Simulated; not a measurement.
# GeAsH₂ (quartet): inputs that go wrong

2 inputs are run for GeAsH₂ (quartet) as typed; the log has to tell whether the result can be used and what must change.

Program: an electronic-structure code, Gaussian basis. Level of theory: the settings change from run to run. These are calculated values, not measurements.

23 further runs of the same task are left out: 9 that didn't finish, 14 set aside as unsound or not needed. Runs told in other sessions of the task aren't counted.

### 1 The system

The geometry is a PBE0/def2-TZVP stationary point (not a proven minimum) of the parent state, kept for this charge and spin. No spin-orbit coupling is included. The filled d shell of Ge, As may be among the frozen orbitals whatever the setting's name suggests.

4 atoms, charge 0, spin multiplicity 4.

Atoms are counted from 1 here; the program's logs count them from 0.

Bond lengths: Ge1–As2 2.468 Å, Ge1–H3 1.598 Å, As2–H4 1.531 Å. Angles: As2–Ge1–H3 89.5°, Ge1–As2–H4 93.3°.

Geometry (Å):

```xyz
4

Ge    0.0000   -0.0515    1.2523
As    0.0000    0.0490   -1.2133
H     0.0000    1.5453    1.3047
H     0.0000   -1.4745   -1.3648
```

### 2 Try 1

The input, in.yaml:

```yaml
crystal:
  periodic: [false, false, false]
  atoms:
    - {symbol: Ge, position_ang: [0.000000, -0.051545, 1.252285]}
    - {symbol: As, position_ang: [0.000000, 0.049023, -1.213340]}
    - {symbol: H, position_ang: [0.000000, 1.545262, 1.304675]}
    - {symbol: H, position_ang: [0.000000, -1.474451, -1.364821]}
basis:
  gaussian: {orbitals: "6-31G*"}
magnetization: {spin_polarized: false, initial_magnetization: 3}
correlation: {method: fic_mrcisd_q, electrons: outside_noble_gas}
```

Started as:

```
$ dft run in.yaml --threads 1 --pin off --events-out ev --progress --plain --max-ram 2393MiB
```

What it wrote:

```text
Error: this correlation method needs an active space: name one as the reference
```

Wall time 0.03 s (1 thread of Arm Neoverse V1, shared host).

**Diagnosis.** The run was refused. This method needs an active space and has none. Cure: add an active_space block.

### 3 Try 2

The input, in.yaml:

```yaml
crystal:
  periodic: [false, false, false]
  atoms:
    - {symbol: Ge, position_ang: [0.000000, -0.051545, 1.252285]}
    - {symbol: As, position_ang: [0.000000, 0.049023, -1.213340]}
    - {symbol: H, position_ang: [0.000000, 1.545262, 1.304675]}
    - {symbol: H, position_ang: [0.000000, -1.474451, -1.364821]}
basis:
  gaussian: {orbitals: STO-3G}
magnetization: {spin_polarized: false, initial_magnetization: 3}
correlation: {active_space: {window: {electrons: 5, orbitals: 5}, places: [1, 2]}}
```

Same command.

What it wrote:

```text
Error: invalid value for `correlation.active_space`: name one of window, places and ras
```

Wall time 0.03 s (1 thread of Arm Neoverse V1, shared host).

Diagnosis: The run was refused. The active space is defined twice. To mend it, keep one definition.

### 4 Summary

```tsv
try	level	ended	cause	time
1	'fic_mrcisd_q'/6-31G*	refused	this method needs an active space and has none	0.03 s
2	CASSCF(5,5)/STO-3G	refused	the active space is defined twice	0.03 s
```

2 refused.
